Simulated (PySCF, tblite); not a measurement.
# C4H8BBr2F: geometry, infrared bands and NMR shifts

Wanted: the infrared bands and NMR shifts of C4H8BBr2F (`C[C@](BBr)(CF)CBr`), by calculation.

Programs: tblite 0.8.0 and PySCF 2.14.0, with density-fitted response routines of our own. Each step states its level of theory. These are calculated values for one molecule in the gas phase, unless marked as measured. Atoms are numbered from 0 throughout.

### 1 The molecule as given

16 atoms, charge 0, multiplicity 1; geometry from: force field or distance geometry start.

Bonds of the start (Å): C0–C1 1.50, C1–B2 1.60, B2–Br3 1.99, C1–C4 1.51, C4–F5 1.39, C1–C6 1.51, C6–Br7 1.93, C0–H8 1.12, C0–H9 1.10, C0–H10 1.11, B2–H11 1.20, C4–H12 1.10, C4–H13 1.12, C6–H14 1.11, C6–H15 1.12.

### 2 Optimising the geometry with GFN2-xTB

Job settings and geometry (Å):

```
{"job": {"kind": "relax", "xc": "GFN2-xTB", "basis": "xTB"}, "charge": 0, "multiplicity": 1}
C      0.856400    -0.849700    -0.949300
C      0.002500    -0.064900     0.001900
B      0.892100     0.440300     1.226600
Br     2.690600     1.209000     0.876400
C     -1.111300    -0.898800     0.584800
F     -0.643300    -2.015500     1.265100
C     -0.483000     1.169300    -0.712700
Br    -1.586300     2.288200     0.411300
H      0.692700    -1.937600    -0.715000
H      0.579500    -0.601800    -1.982100
H      1.948200    -0.687800    -0.808400
H      0.287900     0.688400     2.233200
H     -1.868400    -1.190200    -0.160000
H     -1.628400    -0.259100     1.341100
H     -1.046300     0.936300    -1.637500
H      0.409400     1.782700    -0.986700
```

Started as:

```
$ OMP_NUM_THREADS=1 python probes_run.py task.json out
```

This one command runs all jobs of the session in turn.

Log:

```text
step      E/eV     max force
  0    -728.96496    1.981
  1    -729.19557    1.445
  2    -729.33136    0.701
  3    -729.37615    0.601
  4    -729.41810    0.557
  5    -729.44269    0.435
  6    -729.46222    0.339
  7    -729.47332    0.357
  8    -729.48046    0.320
  9    -729.48702    0.232
 10    -729.49349    0.255
 11    -729.49870    0.180
 12    -729.50325    0.176
 13    -729.50795    0.162
 14    -729.51296    0.209
 15    -729.51774    0.192
 16    -729.52170    0.134
 17    -729.52473    0.115
 18    -729.52708    0.124
 19    -729.52907    0.119
 20    -729.53099    0.110
 21    -729.53326    0.125
 22    -729.53636    0.187
 23    -729.54076    0.214
 24    -729.54685    0.204
 25    -729.55443    0.241
 26    -729.56273    0.227
 27    -729.57151    0.273
 28    -729.58005    0.249
 29    -729.58647    0.184
 30    -729.58872    0.312
 31    -729.59404    0.173
 32    -729.59752    0.122
 33    -729.60417    0.103
 34    -729.60599    0.089
 35    -729.60747    0.074
 36    -729.60849    0.080
 37    -729.60980    0.091
 38    -729.61094    0.082
 39    -729.61200    0.086
 40    -729.61301    0.082
 41    -729.61417    0.092
 42    -729.61530    0.087
 43    -729.61615    0.075
 44    -729.61667    0.056
 45    -729.61723    0.062
 46    -729.61789    0.067
 47    -729.61851    0.052
 48    -729.61887    0.038
 49    -729.61902    0.027
 50    -729.61911    0.026
 51    -729.61921    0.020
 52    -729.61929    0.019
 53    -729.61935    0.017
 54    -729.61941    0.018
 55    -729.61949    0.022
 56    -729.61959    0.021
 57    -729.61969    0.023
 58    -729.61977    0.026
 59    -729.61986    0.027
 60    -729.61997    0.025
 61    -729.62010    0.028
 62    -729.62025    0.030
 63    -729.62038    0.026
 64    -729.62046    0.024
 65    -729.62052    0.018
 66    -729.62056    0.016
 67    -729.62060    0.015
 68    -729.62064    0.013
 69    -729.62068    0.015
 70    -729.62072    0.017
 71    -729.62076    0.017
 72    -729.62081    0.014
 73    -729.62086    0.016
 74    -729.62092    0.018
 75    -729.62097    0.019
 76    -729.62101    0.019
 77    -729.62107    0.017
 78    -729.62114    0.016
 79    -729.62119    0.010
```

Hardware: 1 thread of Arm Neoverse V1, shared host.

Relaxation path: (not every step is listed)

| step | energy from step 0 (eV) | largest force (eV/Å) |
| --- | --- | --- |
| 0 | 0.0000 | 1.9814 |
| 1 | -0.2306 | 1.4446 |
| 2 | -0.3664 | 0.7012 |
| 3 | -0.4112 | 0.6005 |
| 4 | -0.4531 | 0.5572 |
| 5 | -0.4777 | 0.4354 |
| 6 | -0.4973 | 0.3392 |
| 7 | -0.5084 | 0.3575 |
| 8 | -0.5155 | 0.3199 |
| 14 | -0.5480 | 0.2090 |
| 20 | -0.5660 | 0.1102 |
| 26 | -0.5978 | 0.2270 |
| 32 | -0.6326 | 0.1223 |
| 38 | -0.6460 | 0.0823 |
| 44 | -0.6517 | 0.0556 |
| 50 | -0.6541 | 0.0260 |
| 56 | -0.6546 | 0.0212 |
| 62 | -0.6553 | 0.0301 |
| 68 | -0.6557 | 0.0131 |
| 74 | -0.6560 | 0.0176 |
| 75 | -0.6560 | 0.0190 |
| 76 | -0.6560 | 0.0186 |
| 77 | -0.6561 | 0.0171 |
| 78 | -0.6562 | 0.0155 |
| 79 | -0.6562 | 0.0098 |

Close pairs (by a distance rule), those that changed most:

| bond | before (Å) | after (Å) | change (Å) |
| --- | --- | --- | --- |
| B2–Br3 | 1.987 | 1.853 | -0.134 |
| C0–C1 | 1.500 | 1.542 | +0.042 |
| C0–H8 | 1.125 | 1.088 | -0.036 |
| B2–H11 | 1.200 | 1.169 | -0.031 |
| C1–C4 | 1.509 | 1.537 | +0.028 |
| C6–Br7 | 1.932 | 1.960 | +0.028 |
| C6–H15 | 1.117 | 1.090 | -0.027 |
| C1–C6 | 1.507 | 1.532 | +0.025 |

The final coordinates are the input of the step that follows.

### 3 Vibrational analysis with GFN2-xTB

Job settings and geometry (Å):

```
{"job": {"kind": "ir", "xc": "GFN2-xTB", "basis": "xTB"}, "charge": 0, "multiplicity": 1}
C      0.868317    -0.885574    -0.915688
C      0.042826    -0.018554     0.055872
B      0.919179     0.454580     1.318008
Br     2.523393     1.334637     1.026886
C     -1.184623    -0.829604     0.499793
F     -0.789421    -1.928828     1.219427
C     -0.441006     1.206641    -0.725952
Br    -1.379319     2.484624     0.426415
H      1.172477    -1.804294    -0.417603
H      0.273340    -1.152005    -1.788636
H      1.760434    -0.361289    -1.252837
H      0.567147     0.274984     2.418248
H     -1.751705    -1.205491    -0.359647
H     -1.839555    -0.246286     1.155291
H     -1.145457     0.931463    -1.511642
H      0.396374     1.753941    -1.159345
```

Log:

```text
mode    cm-1     km/mol
  1      29.1      1.08
  2      66.7     10.52
  3      99.0      6.70
  4     121.0      5.82
  5     155.2      2.79
  6     198.3      1.79
  7     215.9      0.84
  8     260.6      4.22
  9     272.1      0.77
 10     345.4      3.98
 11     423.5      7.33
 12     512.5     12.10
 13     616.0     57.39
 14     682.3     85.32
 15     699.2      4.38
 16     808.7      0.26
 17     856.6     22.28
 18     927.0      3.19
 19     971.3     10.01
 20     982.0     22.77
 21    1050.4     85.32
 22    1063.4     86.14
 23    1104.4     29.99
 24    1131.2      6.62
 25    1168.1     14.84
 26    1216.6     25.46
 27    1246.4     33.36
 28    1267.4      9.52
 29    1333.0      2.26
 30    1416.3     12.89
 31    1440.3     10.90
 32    1450.5      2.73
 33    1494.7      9.25
 34    1498.5      7.00
 35    2670.1     40.78
 36    2931.8     27.04
 37    2951.8     32.93
 38    2979.3      8.75
 39    2989.8      9.96
 40    3013.4     29.75
 41    3030.7     23.80
 42    3037.6      5.52
```

Which atoms move in the most intense modes:

| cm⁻¹ | km/mol | atoms |
| --- | --- | --- |
| 616 | 57.4 | C6 61 %, B2 12 % |
| 682 | 85.3 | H11 43 %, B2 37 %, C6 14 % |
| 1050 | 85.3 | C4 41 %, F5 27 % |
| 1063 | 86.1 | H11 50 %, B2 15 %, C4 14 % |
| 1104 | 30.0 | H15 32 %, H14 28 %, C1 10 % |
| 1246 | 33.4 | H15 50 %, C1 22 % |
| 2670 | 40.8 | H11 92 % |
| 2952 | 32.9 | H13 92 % |

### 4 Shielding tensors: PBE0/pcSseg-1

Settings changed since step 3:

```diff
@@ -1,2 +1,2 @@
-{"job": {"kind": "ir", "xc": "GFN2-xTB", "basis": "xTB"}, "charge": 0, "multiplicity": 1}
+{"job": {"kind": "nmr", "xc": "PBE0", "basis": "pcSseg-1"}, "charge": 0, "multiplicity": 1}
 C      0.868317    -0.885574    -0.915688
```

Method: GIAO PBE0/pcSseg-1 NMR shielding, non-relativistic, gas phase.

Log:

```text
coarse grid: 65640 points
cycle   1  E = -5428.7129790479  dE = -1.616e+00  |g| = 1.070e+00  |ddm| = 3.741e+00
cycle   2  E = -5428.6981260094  dE =  1.485e-02  |g| = 7.931e-01  |ddm| = 9.597e-01
cycle   3  E = -5428.7618519344  dE = -6.373e-02  |g| = 2.806e-01  |ddm| = 7.567e-01
cycle   4  E = -5428.7735738837  dE = -1.172e-02  |g| = 5.074e-02  |ddm| = 2.174e-01
cycle   5  E = -5428.7738335857  dE = -2.597e-04  |g| = 1.259e-02  |ddm| = 4.544e-02
cycle   6  E = -5428.7738714796  dE = -3.789e-05  |g| = 3.173e-03  |ddm| = 1.747e-02
cycle   7  E = -5428.7738739657  dE = -2.486e-06  |g| = 9.337e-04  |ddm| = 3.991e-03
final grid: 136768 points
cycle   8  E = -5428.7738964144  dE =  5.416e-08  |g| = 1.218e-03  |ddm| = 3.236e-03
cycle   9  E = -5428.7738960403  dE =  3.741e-07  |g| = 1.701e-03  |ddm| = 2.717e-03
cycle  10  E = -5428.7738967852  dE = -7.449e-07  |g| = 1.612e-04  |ddm| = 1.640e-03
cycle  11  E = -5428.7738967903  dE = -5.088e-09  |g| = 1.800e-05  |ddm| = 1.716e-04
cycle  12  E = -5428.7738967904  dE = -5.821e-11  |g| = 7.388e-06  |ddm| = 2.245e-05
converged SCF energy = -5428.7738967904

GIAO shielding tensors (ppm)
atom      isotropic    diamagn.    paramagn.     s11        s22        s33       span
  0 C      163.825     246.816     -82.991    139.712    165.523    186.240     46.528
  1 C      141.681     248.110    -106.429    122.745    137.517    164.782     42.037
  2 B       15.561     190.313    -174.752    -43.702    -16.377    106.762    150.463
  3 Br    2096.534    3124.348   -1027.814   1330.793   2035.205   2923.603   1592.811
  4 C       93.466     241.686    -148.220     60.094     79.613    140.692     80.597
  5 F      429.933     472.548     -42.615    374.006    437.891    477.902    103.896
  6 C      137.218     245.957    -108.738    107.510    138.313    165.832     58.322
  7 Br    2366.189    3122.775    -756.585   1939.019   2195.818   2963.732   1024.712
  8 H       30.140      29.643       0.497     25.614     28.049     36.757     11.143
  9 H       31.139      30.466       0.672     27.049     28.380     37.986     10.937
 10 H       30.155      30.581      -0.427     24.258     31.277     34.928     10.670
 11 H       23.701      28.559      -4.858     20.195     24.056     26.851      6.656
 12 H       27.253      29.624      -2.371     23.180     28.788     29.792      6.612
 13 H       25.775      29.195      -3.420     20.029     26.468     30.826     10.797
 14 H       28.658      29.924      -1.265     22.277     28.952     34.746     12.470
 15 H       27.748      30.189      -2.441     23.437     27.263     32.543      9.106
```

It took 69 s on 1 thread of Arm Neoverse V1, shared host; peak memory 1.1 GiB.

Shifts follow as δ = σ(reference) − σ, with reference shieldings (ppm) from runs at the same level and on the same kind of geometry: 1H TMS 31.72, 13C TMS 186.9, 19F CFCl3 170.9, 11B BF3·OEt2 100.1, 79Br HBr 2622. The references are single molecules in the gas phase, so shifts against H2O, NH3, PH3, H3PO4 or CFCl3 are not on the usual liquid scales and can be off by tens of ppm. Atoms listed in one row are averaged.

| atoms | environment | σ (ppm) | δ (ppm) | δ scaled to CDCl3 |
| --- | --- | --- | --- | --- |
| C4 | sp3 CH2 bonded to F | 93.5 | 93.5 | 89.3 |
| C6 | sp3 CH2 bonded to Br | 137.2 | 49.7 | 31.7 |
| C1 | fully substituted sp3 carbon bonded to B | 141.7 | 45.2 | 42.2 |
| C0 | methyl carbon | 163.8 | 23.1 | 20.6 |
| H11 | hydrogen on a boron bonded to C, Br | 23.70 | 8.02 | – |
| H13 | hydrogen on an sp3 CH2 bonded to F | 25.77 | 5.94 | 5.71 |
| H12 | hydrogen on an sp3 CH2 bonded to F | 27.25 | 4.46 | 4.31 |
| H15 | hydrogen on an sp3 CH2 bonded to Br | 27.75 | 3.97 | 3.85 |
| H14 | hydrogen on an sp3 CH2 bonded to Br | 28.66 | 3.06 | 2.99 |
| H8, H9, H10 | hydrogen on a methyl carbon | 30.48 | 1.24 | 1.27 |
| B2 | boron bonded to C, Br, H | 15.6 | 84.5 | – |
| Br3 | bromine bonded to B | 2097 | 526 | – |
| Br7 | bromine bonded to C | 2366 | 256 | – |
| F5 | fluorine on an sp3 carbon | 429.9 | -259.0 | – |

The scaled column applies a straight-line fit of computed shieldings to shifts measured in CDCl3, with any fitted terms for Cl, Br or S neighbours, and one for carbons that bear F (root-mean-square error 0.16 ppm for H, 1.9 ppm for C).

Charges from the same density, by scheme (e):

| atoms | Mulliken | IAO | Hirshfeld | ESP fit |
| --- | --- | --- | --- | --- |
| C0 | -0.17 | -0.41 | -0.12 | -0.33 |
| C1 | -0.71 | -0.11 | -0.07 | 0.53 |
| B2 | 0.41 | 0.03 | 0.13 | -0.06 |
| Br3 | -0.20 | 0.04 | 0.00 | -0.04 |
| C4 | 0.30 | 0.05 | 0.02 | 0.02 |
| F5 | -0.34 | -0.33 | -0.11 | -0.24 |
| C6 | -0.11 | -0.27 | -0.04 | -0.90 |
| Br7 | -0.17 | -0.07 | -0.03 | -0.02 |

Mayer bond orders: C0–C1 1.01, C1–B2 0.85, B2–Br3 1.18, C1–C4 0.98, C4–F5 0.88, C1–C6 0.99, C6–Br7 0.99.

Orbitals, density, ELF and potential are computed afterwards from the orbital file.

Frontier orbitals at PBE0/pcSseg-1, with the share of their density that lies nearest to each atom:

| orbital | energy (eV) | lies on |
| --- | --- | --- |
| HOMO | -8.10 | Br7 38 %; Br3 29 %; C1 7 % |
| LUMO | -1.70 | B2 55 %; Br3 15 %; H11 13 % |

ELF in a plane through or near 4 of the atoms.

Ten even steps from ' ' (0.00) to '@' (1.00):
```
                                                        
                                                        
                                                        
                                                        
                          ..**%%%%==                    
          ..::..    ..==--++@@@@@@@@::                  
        ::==++++..  ..++++**@@@@@@@@..                  
      ::++##%%%%**::  ..--==####**..                    
    ..--##%%%%%%##==  ..--**##--..                      
    ..==##%%%%%%**--::**%%::::##**----::                
      --**##%%##++::::##%%==--@@##--==++..              
      ..--++++--..  ..::======****--==++::              
                    ..        ++@@@@@@##..              
              ..++**####**==  ::##@@@@@@--              
            ..==##%%%%%%%%%%--  ..##%%##..              
            ..==**##%%%%%%%%**..                        
              ..--==++++****++::                        
                    ..........                          
                                                        
                                                        
```
The map spans 10.6 Å across and 10.4 Å up, centred on the molecule. Atoms in the plane (x, y in Å): C1 (0.0, 0.0), C4 (1.4, -0.5), H8 (0.6, 2.1), H13 (1.4, -1.6).

On the surface of density 0.002 e/bohr³ the electrostatic potential runs from -0.95 V near F5 to 1.27 V near H14.

### 5 Results

```
                                                              quantity                                   value
                             strongest single infrared mode (GFN2-xTB)                    1063 cm⁻¹, 86 km/mol
                                          zero-point energy (GFN2-xTB)                           72.5 kcal/mol
                                13C shifts against TMS (PBE0/pcSseg-1)              93.5, 49.7, 45.2, 23.1 ppm
1H shifts against TMS (PBE0/pcSseg-1, means over atoms taken as alike)  8.02, 5.94, 4.46, 3.97, 3.06, 1.24 ppm
                           11B shifts against BF3·OEt2 (PBE0/pcSseg-1)                                84.5 ppm
                               79Br shifts against HBr (PBE0/pcSseg-1)                            526, 256 ppm
                              19F shifts against CFCl3 (PBE0/pcSseg-1)                              -259.0 ppm
                                 surface potential, least and greatest                      -0.95 V and 1.27 V
```

What this shows: Relaxing lowered the energy by 0.656 eV in 79 steps; the close pair that moved most is B2–Br3, from 1.987 to 1.853 Å. All 42 modes are real, so the xTB geometry is a minimum. The strongest single mode, at 1063 cm⁻¹, has its largest shares on H11, B2 and C4 (the list is cut at 3 atoms). Unscaled tight-binding wavenumbers are off by several per cent, some by more. Its intensities can rank the bands wrongly. C6 stands next to heavy halogen, whose spin-orbit shielding this run leaves out, so the computed shift lies too far downfield, most of all for carbon beside Br or I. The most deshielded carbon is C4 (sp3 CH2 bonded to F), at 93.5 ppm: deshielded by the electronegative neighbour. At PBE0/pcSseg-1: The widest tensor belongs to Br3: span 1593 ppm, with a paramagnetic part of -1028 ppm. At PBE0/pcSseg-1, counted by nearest atom on the grid, the HOMO lies on Br7 38 %; Br3 29 %, the LUMO on B2 55 %; Br3 15 %. Spin-orbit coupling is left out, which matters for shieldings and couplings at and beside the heavy atoms.
